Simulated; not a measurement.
# Zr2Zn: a trial structure relaxed, part 3 of 3

Where does Zr2Zn go from the start given, TbCd2 type (P6/mmm, No. 191)?

DFT PBE, scalar-relativistic, plane waves, PAW.

## (4) Changing settings: mixing.algorithm msr1, mixing.beta 0.9

input.yaml

```yaml
crystal:
  lattice:
    - [4.9321884769, 0.0, 0.0]
    - [-2.4660942384, 4.2714005172, 0.0]
    - [0.0, 0.0, 2.8556176719]
  atoms:
    - { symbol: Zr, position: [0.3333333333, 0.6666666667, 0.5] }
    - { symbol: Zr, position: [0.6666666667, 0.3333333333, 0.5] }
    - { symbol: Zn, position: [0.0, 0.0, 0.0] }
basis:
  ecutwfc: 420
kpoints:
  mp_grid: { grid: [12, 12, 14] }
hamiltonian:
  xc: pbe
scf:
  occupations: { method: gaussian, width: 0.1 }
  mixing: { algorithm: msr1, beta: 0.9 }
output:
  forces: true
  eigenvalues: true
  stress: true
```

Command:

```sh
> dft run input.yaml --threads 1 --pin off --max-ram 2560MiB --backend cpu --events-out ev --progress --plain --runs-dir out
```

Log (excerpt; [...] marks lines left out):

```text
Warning: RAYON_NUM_THREADS=1 ignored (pool sized by the plan → 1); use --threads N
[...]
Pseudopotentials: kind: paw
Pseudopotential: Zr, paw, valence charge 12, recommended cutoff 420 eV (normal), Zr.paw
Pseudopotential: Zn, paw, valence charge 12, recommended cutoff 420 eV (normal), Zn.paw
Functional definition: PBE
[...]
Crystal: 3 atoms, lattice volume = 60.160 Å³
[...]
Fermi energy:    13.334911 eV
[...]
--- Forces (eV/Å), atoms counted from 1 ---
  atom   1  Zr    -0.00000000     0.00000000     0.00000000
  atom   2  Zr     0.00000000    -0.00000000     0.00000000
  atom   3  Zn    -0.00000000     0.00000000     0.00000000
[...]
--- Stress (GPa, compression-positive) ---
        0.036680      -0.000000       0.000000
        0.000000       0.036680       0.000000
        0.000000       0.000000      -0.017514
  P = ⅓ Tr σ = 0.0186 GPa (0.186 kbar)
--- Band table (eV; the first three rows and the last of 152) ---
[... band rows left out ...]
[...]
```

It took 12 s on 1 thread of Arm Neoverse V1, shared host; peak memory 0.44 GiB.

```
    run     ending  energy change  pressure (GPa)  gap (eV)  force (eV/Å)  cycles     time
 step 3  converged              0             0.0      0.00          0.00       -  1.7 min
variant  converged   0.0 meV/atom             0.0      0.00          0.00       7     12 s
```

The changed mixing doesn't alter the result here (within 0.5 meV/atom).

## (5) Results

What follows sums up all 3 parts. Changes of volume or cell count from the first structure of part 1.

Formation energies count from the elements, computed with the same settings in runs not shown here.

```
                          quantity                                                                       value
                              cell  a = 4.932 Å, b = 4.932 Å, c = 2.856 Å, α = 90.00°, β = 90.00°, γ = 120.00°
                       space group                                                            P6/mmm (No. 191)
                            volume                                                               20.05 Å³/atom
                   gap on the mesh                                                                none (metal)
formation energy from the elements                                                              +0.163 eV/atom
```

What this shows: The space group stayed P6/mmm, and from the first guess the volume went from 19.67 to 20.05 Å³/atom. The formation energy of +0.16 eV/atom is positive, so the elements lie lower than this structure; another structure of the compound can lie lower.
